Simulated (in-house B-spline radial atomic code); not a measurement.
# Lv⁸¹⁺: ionisation energy by several methods

Wanted: one ionisation energy, Lv⁸¹⁺ to configuration [Ar] 3d10 4s2 4p4, up the ladder of functionals.

Method: non-relativistic, several functionals, spin-polarised, exact exchange averaged over the configuration; spherical all-electron atom at the radial basis limit. Code: in-house B-spline radial atomic code version 1.

## (1) What is computed

| Property | Result |
| --- | --- |
| element | livermorium (Z = 116) |
| charge | +81 |
| electrons | 35 |
| configuration | [Ar] 3d10 4s2 4p5 |
| nucleus | point |

The outer shells:

[Ar] 3d10 4s2 4p5
```
[Ar] core
3d [↑↓][↑↓][↑↓][↑↓][↑↓]
4s [↑↓]
4p [↑↓][↑↓][↑ ]
```

Where spins are not typed, each open shell is filled with up spins first.

The configuration is taken from the isoelectronic series, and need not be the lowest at this charge.

## (2) PBE0

The run's settings:

```ini
Z = 116
electrons = 35.0
configuration = [Ar] 3d10 4s2 4p5
hamiltonian = nr
method = pbe0
spin_polarised = True
exact_exchange = averaged over the configuration
```

Started as:

```
> python run_scf.py task.json out
```

The settings of every run stand in task.json; they run in order.

Main fields of the result record, rounded:

```text
status: converged
scf [iteration, energy, orbital gradient]:
  - [1, -37789.066594, 18.4]
  - [2, -37998.5697346, 2.0]
  - [3, -38000.7352157, 0.891]
  - [4, -38001.1671005, 0.397]
  - [5, -38001.2723857, 0.0426]
  - [6, -38001.273727, 8.95e-05]
  - [7, -38001.273727, 8.98e-07]
energy [hartree]: {"total": -38001.273727, "kinetic": 37999.2407787, "nuclear": -80994.7557488, "coulomb": 5388.428753, "exact_exchange": -97.9492293837, "xc": -296.238280524}
orbitals [hartree, bohr; first row names the columns]:
  - ["name", "occ", "eps", "<r>", "<r^2>", "<1/r>", "r_max", "density_at_nucleus", "spin_orbit_zeta"]
  - ["1s up", 1.0, -6192.0963, 0.013016, 0.00022621, 115.43, 0.0086494, 492090.0, "-"]
  - ["1s down", 1.0, -6192.0086, 0.013015, 0.00022621, 115.43, 0.0086494, 492100.0, "-"]
  - ["2s up", 1.0, -1297.7227, 0.053912, 0.0034004, 27.699, 0.046461, 56610.0, "-"]
  - ["2s down", 1.0, -1297.6762, 0.053911, 0.0034002, 27.7, 0.046461, 56610.0, "-"]
  - ["2p up", 3.0, -1270.7503, 0.04535, 0.0024821, 27.737, 0.035864, "-", 176.22]
  - ["2p down", 3.0, -1270.672, 0.045351, 0.0024823, 27.736, 0.035866, "-", 176.2]
  - ["3s up", 1.0, -494.0237, 0.12925, 0.018978, 11.402, 0.12244, 14345.0, "-"]
  - ["3s down", 1.0, -493.94975, 0.12923, 0.018971, 11.402, 0.12244, 14345.0, "-"]
  - ["3p up", 3.0, -481.05791, 0.12171, 0.017067, 11.364, 0.11411, "-", 43.892]
  - ["3p down", 3.0, -480.96024, 0.12174, 0.017072, 11.361, 0.11413, "-", 43.866]
  - ["3d up", 5.0, -457.57064, 0.10447, 0.012593, 11.289, 0.087982, "-", 7.6381]
  - ["3d down", 5.0, -457.50357, 0.10447, 0.012592, 11.289, 0.087982, "-", 7.6385]
  - ["4s up", 1.0, -254.42076, 0.24395, 0.066796, 5.9872, 0.24495, 5254.0, "-"]
  - ["4s down", 1.0, -254.02194, 0.24404, 0.066842, 5.9839, 0.24496, 5247.0, "-"]
  - ["4p up", 3.0, -248.16121, 0.23846, 0.064276, 5.9423, 0.23903, "-", 15.939]
  - ["4p down", 2.0, -247.87086, 0.23847, 0.064292, 5.9441, 0.23902, "-", 15.957]
sum_r [bohr^k]: {"-1": 698.2307, "1": 4.119796, "2": 0.7434862}
density_at_nucleus [bohr^-3]: 1136603.0
spin_density_at_nucleus [bohr^-3]: -1.4855
mass_velocity [hartree]: -15798.4
darwin [hartree]: 11028.53
radius_at_0.001 [bohr]: 0.6367
radius_enclosing_fraction [bohr]: {"0.5": 0.09864, "0.9": 0.2487, "0.99": 0.3705}
slater [hartree]:
  F0(4s up,4s up): 3.6679
  F0(4s up,4s down): 3.6673
  F0(4s up,4p up): 3.7088
  G1(4s up,4p up): 2.4611
  F0(4s up,4p down): 3.7087
  F0(4s down,4s down): 3.6667
  F0(4s down,4p up): 3.7081
  F0(4s down,4p down): 3.708
  G1(4s down,4p down): 2.4605
  F0(4p up,4p up): 3.7551
  F2(4p up,4p up): 1.948
  F0(4p up,4p down): 3.7551
  F2(4p up,4p down): 1.9475
  F0(4p down,4p down): 3.755
  F2(4p down,4p down): 1.9471
ionisation_energy [hartree]: 249.140427
```

Run time: 0.13 s. Hardware: 1 thread, shared host.

The run also solves the next ion with the same method; the record keeps the difference, ionisation_energy. radius_at_0.001 is where the density falls to 0.001 electrons per bohr³.

Radial density 4πr²n(r) and radial functions P(r) = rR(r):

```
r (bohr)      4πr²n  4s down  4p down
0.000879      9.000   0.2035   0.0067
 0.00126      16.93   0.2786   0.0135
 0.00181      30.75   0.3741   0.0269
 0.00261      53.14   0.4878   0.0534
 0.00374      84.11   0.6026   0.1026
 0.00537      119.5   0.6881   0.1920
 0.00772      146.5   0.6820   0.3441
  0.0111      151.2   0.4946   0.5770
  0.0159      143.0   0.0558   0.8690
  0.0229      162.0  -0.5954   1.1098
  0.0328      208.6  -1.0955   1.0204
  0.0472      205.1  -0.8235   0.2742
  0.0677      176.4   0.4759  -0.9787
  0.0973      200.6   1.5813  -1.5535
   0.140      121.4   0.4444  -0.0848
   0.201      54.13  -1.9988   2.1287
   0.288      33.04  -2.2001   2.1225
   0.414      3.078  -0.6853   0.6545
   0.595    0.01907  -0.0529   0.0521
   0.854  3.223e-06  -0.0007   0.0007
```

Clear maxima of the radial density (full grid of the record): 0.0092, 0.039, 0.097 bohr.

X-ray form factor of the spherical density:

```
sinθ/λ (1/Å)  f (electrons)
           0         35.000
         0.1         34.945
         0.2         34.782
         0.3         34.513
         0.4         34.143
         0.6         33.124
         0.8         31.788
           1         30.215
         1.4         26.690
         1.8         23.151
         2.5         17.948
           4         10.961
           6          5.930
```

## (3) ωB97X

Settings: those of step 2 with these lines changed.

```diff
@@ -4,3 +4,3 @@
 hamiltonian = nr
-method = pbe0
+method = wb97x
 spin_polarised = True
```

From the record:

```text
status: converged
scf [iteration, energy, orbital gradient]:
  - [1, -37790.8494709, 18.4]
  - [2, -38000.4050029, 2.04]
  - [3, -38002.6326967, 0.908]
  - [4, -38003.0756691, 0.404]
  - [5, -38003.1832291, 0.0436]
  - [6, -38003.1846322, 9.81e-05]
  - [7, -38003.1846322, 1.22e-06]
  - [8, -38003.1846322, 2.48e-08]
energy [hartree]: {"total": -38003.1846322, "kinetic": 38001.0728617, "nuclear": -80996.9461988, "coulomb": 5388.84241934, "exact_exchange": -66.6358704386, "xc": -329.517844015}
orbitals [hartree, bohr; first row names the columns]:
  - ["name", "occ", "eps", "<r>"]
  - ["1s up", 1.0, -6189.3827, 0.013015]
  - ["1s down", 1.0, -6189.3039, 0.013015]
  - ["2s up", 1.0, -1296.631, 0.053913]
  - ["2s down", 1.0, -1296.5885, 0.053912]
  - ["2p up", 3.0, -1269.7545, 0.045349]
  - ["2p down", 3.0, -1269.6827, 0.045351]
  - ["3s up", 1.0, -493.55658, 0.12927]
  - ["3s down", 1.0, -493.50153, 0.12926]
  - ["3p up", 3.0, -480.65327, 0.12173]
  - ["3p down", 3.0, -480.57772, 0.12175]
  - ["3d up", 5.0, -457.29378, 0.10447]
  - ["3d down", 5.0, -457.23526, 0.10447]
  - ["4s up", 1.0, -254.36435, 0.24382]
  - ["4s down", 1.0, -254.01394, 0.24389]
  - ["4p up", 3.0, -248.18255, 0.2383]
  - ["4p down", 2.0, -247.90159, 0.23832]
sum_r [bohr^k]: {"-1": 698.2495, "1": 4.118872, "2": 0.7428923}
ionisation_energy [hartree]: 249.191606
```

Run time: 0.37 s. Hardware: 1 thread, shared host.

## (4) HSE06

Settings: those of step 3 with these lines changed.

```diff
@@ -4,3 +4,3 @@
 hamiltonian = nr
-method = wb97x
+method = hse06
 spin_polarised = True
```

From the record:

```text
status: converged
scf [iteration, energy, orbital gradient]:
  - [1, -37788.8286504, 18.4]
  - [2, -37998.2512286, 1.97]
  - [3, -38000.4096203, 0.879]
  - [4, -38000.8402071, 0.392]
  - [5, -38000.9452128, 0.0423]
  - [6, -38000.9465477, 8.63e-05]
  - [7, -38000.9465477, 8.88e-07]
energy [hartree]: {"total": -38000.9465477, "kinetic": 37998.915981, "nuclear": -80994.3357325, "coulomb": 5388.34551634, "exact_exchange": -97.4210714399, "xc": -296.451241095}
orbitals [hartree, bohr; first row names the columns]:
  - ["name", "occ", "eps", "<r>"]
  - ["1s up", 1.0, -6192.0565, 0.013015]
  - ["1s down", 1.0, -6191.9702, 0.013015]
  - ["2s up", 1.0, -1297.6831, 0.053912]
  - ["2s down", 1.0, -1297.6378, 0.05391]
  - ["2p up", 3.0, -1270.672, 0.045351]
  - ["2p down", 3.0, -1270.5942, 0.045352]
  - ["3s up", 1.0, -494.00555, 0.12924]
  - ["3s down", 1.0, -493.93622, 0.12922]
  - ["3p up", 3.0, -481.02902, 0.12171]
  - ["3p down", 3.0, -480.93432, 0.12173]
  - ["3d up", 5.0, -457.53774, 0.10448]
  - ["3d down", 5.0, -457.4718, 0.10447]
  - ["4s up", 1.0, -254.39915, 0.24396]
  - ["4s down", 1.0, -253.99483, 0.24405]
  - ["4p up", 3.0, -248.13104, 0.23848]
  - ["4p down", 2.0, -247.83642, 0.23848]
sum_r [bohr^k]: {"-1": 698.227, "1": 4.119897, "2": 0.7435321}
ionisation_energy [hartree]: 249.124313
```

Run time: 0.23 s. Hardware: 1 thread, shared host.

## (5) All methods side by side

| method | rung | total energy (hartree) | ΔSCF (eV) | −ε highest (eV) |
| --- | --- | --- | --- | --- |
| PBE0 | global hybrid | -38001.2737 | 6779.46 | 6744.91 (4p down) |
| ωB97X | range-separated hybrid | -38003.1846 | 6780.85 | 6745.75 (4p down) |
| HSE06 | range-separated hybrid | -38000.9465 | 6779.02 | 6743.97 (4p down) |

What this shows: For the ionisation energy the methods span 1.83 eV, from HSE06 (6779.02 eV) to ωB97X (6780.85 eV), which is 0.027 % of the mean. No tabulated value is at hand. Relativistic terms that a run leaves out are large in so heavy an atom.

What each method cost (CPU seconds, one thread, shared host; runs marked * also made radial tables):

| method | CPU time |
| --- | --- |
| PBE0* | 0.13 s |
| HSE06 | 0.23 s |
| ωB97X* | 0.37 s |
